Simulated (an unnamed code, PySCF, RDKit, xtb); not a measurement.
# CH4Se: from the formula to a structure, part 2 of 2

Only the formula CH4Se is given. Aim: find the structure of lowest free energy at 298.15 K, then its properties.

xtb, the unnamed code and PySCF; isolated molecules. Earlier steps stand in the parts before.

## Step 12: Density, orbitals and dipole (PBE0/def2-TZVPD)

Input file input.yaml:

```yaml
crystal:
  periodic: [false, false, false]
  atoms:
    - {symbol: C, position_ang: [0.020825, -0.398583, 0.791591]}
    - {symbol: Se, position_ang: [1.062245, 1.051997, 0.013995]}
    - {symbol: H, position_ang: [-0.664278, -0.738171, 0.003463]}
    - {symbol: H, position_ang: [-0.567891, -0.046906, 1.648132]}
    - {symbol: H, position_ang: [1.859958, 1.309138, 1.222685]}
    - {symbol: H, position_ang: [0.667221, -1.234795, 1.086294]}
basis:
  gaussian:
    orbitals: def2-TZVPD
total_charge: 0
hamiltonian:
  xc: {name: PBE0}
output:
  forces: true
  orbitals: {seedname: orbitals}
```

Command:

```bash
$ dft run input.yaml --threads 1 --pin off --max-ram 2610MiB --events-out events.jsonl --progress --plain --runs-dir runs
```

Output (excerpt; [...] marks lines left out):

```text
Warning: RAYON_NUM_THREADS=1 ignored (pool sized by the plan → 1); use --threads N
Functional definition: PBE0
  name "PBE0"
[...]
831 factors; their error is unknown
[...]
mean field -66443.10437921 eV, -2441.7390491821 hartree, gradient 4.4e-5 eV, S^2 0.000000; 0 other end points of the search recorded, 0 dependent functions left out
[...]
reference -66443.10441353 eV, -2441.7390504436 hartree; 22, 22 occupied and 108, 108 virtual orbitals, 831 factors
Total energy: -66443.10441353 eV, -2441.7390504436 hartree
Atom 0 at     0.020825    -0.398583     0.791591 Å, force    -0.212985    -0.280173     0.124041 eV/Å
Atom 1 at     1.062245     1.051997     0.013995 Å, force     0.023781    -0.009249     0.071653 eV/Å
Atom 2 at    -0.664278    -0.738171     0.003463 Å, force     0.188217     0.101083     0.200117 eV/Å
Atom 3 at    -0.567891    -0.046906     1.648132 Å, force     0.184909    -0.071544    -0.251898 eV/Å
Atom 4 at     1.859958     1.309138     1.222685 Å, force    -0.023292    -0.000898    -0.049146 eV/Å
Atom 5 at     0.667221    -1.234795     1.086294 Å, force    -0.160629     0.260782    -0.094767 eV/Å
Dipole moment:    -0.100905    -0.198279     0.197305 e Å
```

Run time: 8.4 s. Hardware: 1 thread of AMD EPYC (Zen 3), shared host.

## Step 13: Frequencies after a tight-binding relaxation (GFN2-xTB)

Input file start.xyz:

```xyz
6
c893
C      0.020825    -0.398583     0.791591
Se     1.062245     1.051997     0.013995
H     -0.664278    -0.738171     0.003463
H     -0.567891    -0.046906     1.648132
H      1.859958     1.309138     1.222685
H      0.667221    -1.234795     1.086294
```

Command:

```bash
$ xtb start.xyz --gfn 2 --ohess tight
```

Output (excerpt; [...] marks lines left out):

```text
* xtb version 6.7.1
[...]
          :  # basis functions                  18          :
[...]
          :  # electrons                        14          :
[...]
          :  Hamiltonian                  GFN2-xTB          :
[...]
          :  net charge                          0          :
          :  unpaired electrons                  0          :
[...]
   *** convergence criteria satisfied after 10 iterations ***
[...]
   *** GEOMETRY OPTIMIZATION CONVERGED AFTER 5 ITERATIONS ***
[...]
   *** convergence criteria satisfied after 3 iterations ***
[...]
         ::                     SUMMARY                     ::
         :::::::::::::::::::::::::::::::::::::::::::::::::::::
         :: total energy              -7.337685704978 Eh    ::
         :: gradient norm              0.000300921783 Eh/a0 ::
         :: HOMO-LUMO gap              4.177977658759 eV    ::
         ::.................................................::
         :: SCC energy                -7.400744374959 Eh    ::
         :: -> isotropic ES            0.003114006337 Eh    ::
         :: -> anisotropic ES          0.000826409389 Eh    ::
         :: -> anisotropic XC          0.004373908852 Eh    ::
         :: -> dispersion             -0.001897154816 Eh    ::
         :: repulsion energy           0.063058669981 Eh    ::
         :: add. restraining           0.000000000000 Eh    ::
         :: total charge              -0.000000000000 e     ::
         :::::::::::::::::::::::::::::::::::::::::::::::::::::
[...]
         7        2.0000           -0.3728672             -10.1462 (HOMO)
         8                         -0.2193293              -5.9683 (LUMO)
[...]
     #   Z          covCN         q      C6AA      α(0)
     1   6 C        3.742    -0.059    21.709     6.647
     2  34 Se       1.892    -0.269   244.930    27.271
     3   1 H        0.925     0.064     2.158     2.297
     4   1 H        0.925     0.062     2.173     2.305
     5   1 H        0.925     0.140     1.460     1.890
     6   1 H        0.925     0.062     2.173     2.305
[...]
          | TOTAL ENERGY               -7.337685704978 Eh   |
          | TOTAL ENTHALPY             -7.290683767834 Eh   |
          | TOTAL FREE ENERGY          -7.321100126174 Eh   |
          | GRADIENT NORM               0.000300926337 Eh/α |
[...]
```

## Step 14: Electronic excitations (TD-B3LYP/def2-SVPD)

An in-house driver calls PySCF's response routines at TD-B3LYP/def2-SVPD; it has no typed input.

Output:

```text
coarse grid: 22400 points
cycle   1  E = -2441.7662434242  dE = -9.423e-01  |g| = 2.325e-01  |ddm| = 2.548e+00
cycle   2  E = -2441.7650667334  dE =  1.177e-03  |g| = 2.298e-01  |ddm| = 5.486e-01
cycle   3  E = -2441.7783434649  dE = -1.328e-02  |g| = 5.316e-02  |ddm| = 2.755e-01
cycle   4  E = -2441.7791406663  dE = -7.972e-04  |g| = 7.051e-03  |ddm| = 6.078e-02
cycle   5  E = -2441.7791536380  dE = -1.297e-05  |g| = 4.156e-03  |ddm| = 1.459e-02
cycle   6  E = -2441.7791577236  dE = -4.086e-06  |g| = 2.640e-04  |ddm| = 5.678e-03
final grid: 45776 points
cycle   7  E = -2441.7791321091  dE = -2.134e-08  |g| = 2.410e-04  |ddm| = 1.534e-03
cycle   8  E = -2441.7791321076  dE =  1.521e-09  |g| = 2.585e-04  |ddm| = 6.084e-04
cycle   9  E = -2441.7791321214  dE = -1.375e-08  |g| = 3.249e-05  |ddm| = 3.023e-04
cycle  10  E = -2441.7791321216  dE = -2.228e-10  |g| = 7.574e-06  |ddm| = 3.999e-05
converged SCF energy = -2441.7791321216

Static polarisability (au): isotropic 43.917, principal 40.246 40.734 50.769

Singlet excitations
state   eV       nm        f      main configurations
  1   4.6679    265.6   0.00389   H->L 0.98
  2   5.3109    233.5   0.03552   H->L+1 0.99
  3   6.3844    194.2   0.02812   H->L+2 0.80, H->L+3 0.19
  4   6.5196    190.2   0.00517   H->L+3 0.78, H->L+2 0.20
  5   6.7676    183.2   0.03333   H->L+4 0.98
  6   7.4482    166.5   0.01665   H->L+5 0.98
  7   7.6192    162.7   0.01896   H-1->L 0.66, H->L+7 0.30
  8   8.0400    154.2   0.12550   H->L+6 0.94

Triplet excitations (Tamm-Dancoff, eV): 4.2770 4.8817 6.1036
```

The roots found:

```
excited state  energy (eV)  strength
            1        4.668    0.0039
            2        5.311    0.0355
            3        6.384    0.0281
            4        6.520    0.0052
            5        6.768    0.0333
            6        7.448    0.0167
            7        7.619    0.0190
            8        8.040    0.1255
```

## Step 15: NMR shieldings (GIAO PBE0/pcSseg-1)

An in-house driver calls PySCF's response routines at GIAO PBE0/pcSseg-1; it has no typed input.

Output:

```text
coarse grid: 22400 points
cycle   1  E = -2441.4425611071  dE = -1.056e+00  |g| = 6.637e-01  |ddm| = 2.148e+00
cycle   2  E = -2441.4478808148  dE = -5.320e-03  |g| = 3.816e-01  |ddm| = 3.322e-01
cycle   3  E = -2441.4583144777  dE = -1.043e-02  |g| = 1.080e-01  |ddm| = 2.296e-01
cycle   4  E = -2441.4605041379  dE = -2.190e-03  |g| = 2.887e-02  |ddm| = 1.074e-01
cycle   5  E = -2441.4607388331  dE = -2.347e-04  |g| = 2.617e-03  |ddm| = 2.527e-02
cycle   6  E = -2441.4607401674  dE = -1.334e-06  |g| = 4.474e-04  |ddm| = 3.425e-03
final grid: 45776 points
cycle   7  E = -2441.4607238077  dE = -1.960e-08  |g| = 5.008e-04  |ddm| = 1.340e-03
cycle   8  E = -2441.4607238003  dE =  7.443e-09  |g| = 6.054e-04  |ddm| = 1.122e-03
cycle   9  E = -2441.4607238506  dE = -5.024e-08  |g| = 4.516e-05  |ddm| = 5.243e-04
cycle  10  E = -2441.4607238510  dE = -4.766e-10  |g| = 1.273e-05  |ddm| = 4.826e-05
converged SCF energy = -2441.4607238510

GIAO shielding tensors (ppm)
atom      isotropic    diamagn.    paramagn.     s11        s22        s33       span
  0 C      177.934     247.676     -69.743    169.791    173.765    190.245     20.454
  1 Se    1909.669    2997.479   -1087.810   1601.681   1723.957   2403.368    801.687
  2 H       29.982      29.392       0.590     24.545     26.866     38.535     13.990
  3 H       29.242      28.792       0.451     22.513     27.038     38.176     15.662
  4 H       29.676      28.847       0.829     20.348     26.218     42.463     22.114
  5 H       29.243      28.747       0.495     22.514     27.038     38.176     15.662
```

Isotropic shieldings, averaged over atoms that the bond graph makes equivalent (absolute, not shifts; non-relativistic, which misses 10 ppm and more beside bromine and heavier atoms):

```
     atoms  shielding (ppm)
        C1            177.9
       Se2           1909.7
H3, H4, H6            29.49
        H5            29.68
```

## Step 16: The cation at the same geometry (PBE0/def2-TZVPD)

input.yaml: that of step 12 with these lines changed.

```diff
@@ -12,7 +12,7 @@
     orbitals: def2-TZVPD
-total_charge: 0
 hamiltonian:
-  xc: {name: PBE0}
-output:
-  forces: true
-  orbitals: {seedname: orbitals}
+  xc: pbe0
+total_charge: 1
+magnetization:
+  spin_polarized: true
+  initial_magnetization: 1
```

Command:

```bash
$ dft run input.yaml --threads 1 --pin off --max-ram 2610MiB --events-out events.jsonl --progress --plain --runs-dir runs
```

Output:

```text
Warning: RAYON_NUM_THREADS=1 ignored (pool sized by the plan → 1); use --threads N
[... 2 set-up lines as earlier in the session ...]
  parameter a = 0.25
  parameter kappa = 0.804
  parameter beta = 0.06672455060314922
  exchange = (1 - a)*pbe_x(kappa = kappa, mu = beta*pi^2/3) + a*exact_x
  correlation = pbe_c(beta = beta)
831 factors; their error is unknown
mean field evaluation 1: about -66423.5637 eV, gradient 4.7e1 eV
mean field evaluation 2: about -66406.7576 eV, gradient 6.3e1 eV
mean field evaluation 4: about -66433.8340 eV, gradient 4.3e0 eV
mean field evaluation 8: about -66433.8942 eV, gradient 5.7e-2 eV
mean field evaluation 16: about -66434.1738 eV, gradient 8.5e-5 eV
mean field -66434.17376098 eV, -2441.4108550157 hartree, gradient 8.5e-5 eV, S^2 0.754733; 0 other end points of the search recorded, 0 dependent functions left out
reference -66434.17378567 eV, -2441.4108559231 hartree; 22, 21 occupied and 108, 109 virtual orbitals, 831 factors
Total energy: -66434.17378567 eV, -2441.4108559231 hartree
```

Wall time 14 s (1 thread of AMD EPYC (Zen 3), shared host).

Difference from the parent: 8.93 eV.

## Step 17: The anion at the same geometry (PBE0/def2-TZVPD)

input.yaml: that of step 16 with these lines changed.

```diff
@@ -12,5 +12,3 @@
     orbitals: def2-TZVPD
-hamiltonian:
-  xc: pbe0
-total_charge: 1
+total_charge: -1
 magnetization:
@@ -18 +16,5 @@
   initial_magnetization: 1
+hamiltonian:
+  xc: {name: PBE0}
+scf:
+  lower_state_search: off
```

Command:

```bash
$ dft run input.yaml --threads 1 --pin off --max-ram 2610MiB --events-out events.jsonl --progress --plain --runs-dir runs
```

Output (excerpt; [...] marks lines left out):

```text
Warning: RAYON_NUM_THREADS=1 ignored (pool sized by the plan → 1); use --threads N
[... 2 set-up lines as earlier in the session ...]
[...]
831 factors; their error is unknown
[...]
mean field -66442.19928326 eV, -2441.7057875197 hartree, gradient 6.1e-6 eV, S^2 0.750438; 0 other end points of the search recorded, 0 dependent functions left out
reference -66442.19931436 eV, -2441.7057886624 hartree; 23, 22 occupied and 107, 108 virtual orbitals, 831 factors
Total energy: -66442.19931436 eV, -2441.7057886624 hartree
Checks for a lower state left out: stability, starts, cluster_reference, orbital_swaps, neighbouring_geometries, increment
```

Wall time 11 s (1 thread of AMD EPYC (Zen 3), shared host).

Parent less the species with the added electron: -0.91 eV. The extra electron isn't bound at this geometry, so the number measures the basis, not the molecule.

## Step 18: The triplet at the same geometry (PBE0/def2-TZVPD)

input.yaml: that of step 17 with these lines changed.

```diff
@@ -10,11 +10,4 @@
 basis:
-  gaussian:
-    orbitals: def2-TZVPD
-total_charge: -1
-magnetization:
-  spin_polarized: true
-  initial_magnetization: 1
-hamiltonian:
-  xc: {name: PBE0}
-scf:
-  lower_state_search: off
+  gaussian: {orbitals: def2-TZVPD}
+magnetization: {spin_polarized: true, initial_magnetization: 2}
+hamiltonian: {xc: {name: PBE0}}
```

Command:

```bash
$ dft run input.yaml --threads 1 --pin off --max-ram 2610MiB --events-out events.jsonl --progress --plain --runs-dir runs
```

Output (excerpt; [...] marks lines left out):

```text
Warning: RAYON_NUM_THREADS=1 ignored (pool sized by the plan → 1); use --threads N
[... 7 set-up lines as earlier in the session ...]
831 factors; their error is unknown
mean field evaluation 1: about -66432.1286 eV, gradient 3.6e1 eV
mean field evaluation 2: about -66421.8740 eV, gradient 5.2e1 eV
mean field evaluation 4: about -66438.3786 eV, gradient 2.8e0 eV
mean field evaluation 8: about -66438.4393 eV, gradient 1.7e-1 eV
mean field evaluation 16: about -66438.7213 eV, gradient 3.1e-3 eV
mean field -66438.72127936 eV, -2441.5779732337 hartree, gradient 3.3e-5 eV, S^2 2.004985; 2 other end points of the search recorded, 0 dependent functions left out
reference -66438.72132827 eV, -2441.5779750312 hartree; 23, 21 occupied and 107, 109 virtual orbitals, 831 factors
Total energy: -66438.72132827 eV, -2441.5779750312 hartree
```

Run time: 20 s. Hardware: 1 thread of AMD EPYC (Zen 3), shared host.

It lies 4.38 eV above the singlet.

## Step 19: Stability of the closed-shell solution (PBE0/def2-SVP)

Input file run.py:

```python
from pyscf import gto, dft

molecule = gto.M(
    atom='''
C    0.020825  -0.398583   0.791591
Se   1.062245   1.051997   0.013995
H   -0.664278  -0.738171   0.003463
H   -0.567891  -0.046906   1.648132
H    1.859958   1.309138   1.222685
H    0.667221  -1.234795   1.086294
''',
    max_memory=1860,
    verbose=3,
    basis='def2-svp',
)

calc0 = dft.RKS(molecule, xc='pbe0')
calc0 = calc0.density_fit(auxbasis='def2-universal-jkfit')
calc0.max_cycle = 100
calc0.grids.level = 3
calc0.kernel()
if not calc0.converged:
    calc0 = calc0.newton().run(calc0.mo_coeff, calc0.mo_occ)

etot = calc0.e_tot
print('E = %.10f Eh' % etot)
mo_i, mo_e, stable_i, stable_e = calc0.stability(internal=True, external=True, return_status=True)
print('stable: internal', stable_i, 'external', stable_e)
```

Command:

```bash
$ OMP_NUM_THREADS=1 python run.py
```

Output:

```text
converged SCF energy = -2441.39900982984
E = -2441.3990098298 Eh
<class 'pyscf.df.df_jk.DFRKS'> wavefunction is stable in the internal stability analysis
<class 'pyscf.df.df_jk.DFRKS'> wavefunction is stable in the real -> complex stability analysis
<class 'pyscf.df.df_jk.DFRKS'> wavefunction is stable in the RHF/RKS -> UHF/UKS stability analysis
stable: internal True external True
```

## Step 20: Summary of results

The summary covers parts 1 to 2.

| quantity | value |
| --- | --- |
| lowest structure found | C[SeH], singlet, Cs |
| next finalist | [CH2][SeH2] ‡, singlet, 68.5 kcal/mol higher in G |
| share at equilibrium, among the finalists | 100.0 % |
| funnel | 17 starts, 6 minima at GFN2-xTB, 7 screening runs, 3 relaxed, 2 ranked |
| harmonic wavenumbers, lowest and highest (PBE0-D3(BJ)/def2-SVP) | 211 and 3205 cm⁻¹ |
| rotational constants, same geometry | 3.142, 0.3135, 0.3018 cm⁻¹ |
| dipole moment (PBE0/def2-TZVPD) | 1.43 D |
| HOMO energy (PBE0/def2-TZVPD) | -6.53 eV |
| LUMO energy (PBE0/def2-TZVPD) | -0.26 eV |
| HOMO–LUMO gap (PBE0/def2-TZVPD) | 6.27 eV |
| lowest excitation (TD-B3LYP/def2-SVPD) | 4.67 eV (f = 0.004) |
| strongest of the states computed, same level | 8.04 eV (f = 0.126) |
| lowest triplet excitation, same level, Tamm-Dancoff | 4.28 eV |
| vertical ionisation energy | 8.93 eV |
| vertical electron affinity | -0.91 eV (unbound: the value depends on the basis) |
| vertical triplet less singlet | +4.38 eV |

In words: The search ends on `C[SeH]`. The margin of 68.5 kcal/mol over the next finalist is beyond the usual error of the last level; it says nothing of structures that weren't ranked. GFN2-xTB, HF/STO-3G, r2SCAN-D4/def2-SVP, PBE0-D3(BJ)/def2-SVP, HF/def2-TZVPP and MP2/def2-TZVPP already put its bonding pattern lowest among the structures in one piece. The search is not exhaustive (a finite list of starts, one conformer a finalist), so a lower isomer can't be ruled out. Patterns outside the rules of the enumeration were met only by chance. The lowest isomer need not be the one that is made and kept in a bottle, which depends on barriers.

‡ marks the bonded skeleton alone, with all bonds drawn single: no Lewis structure was assigned that passes a check against the bond lengths.
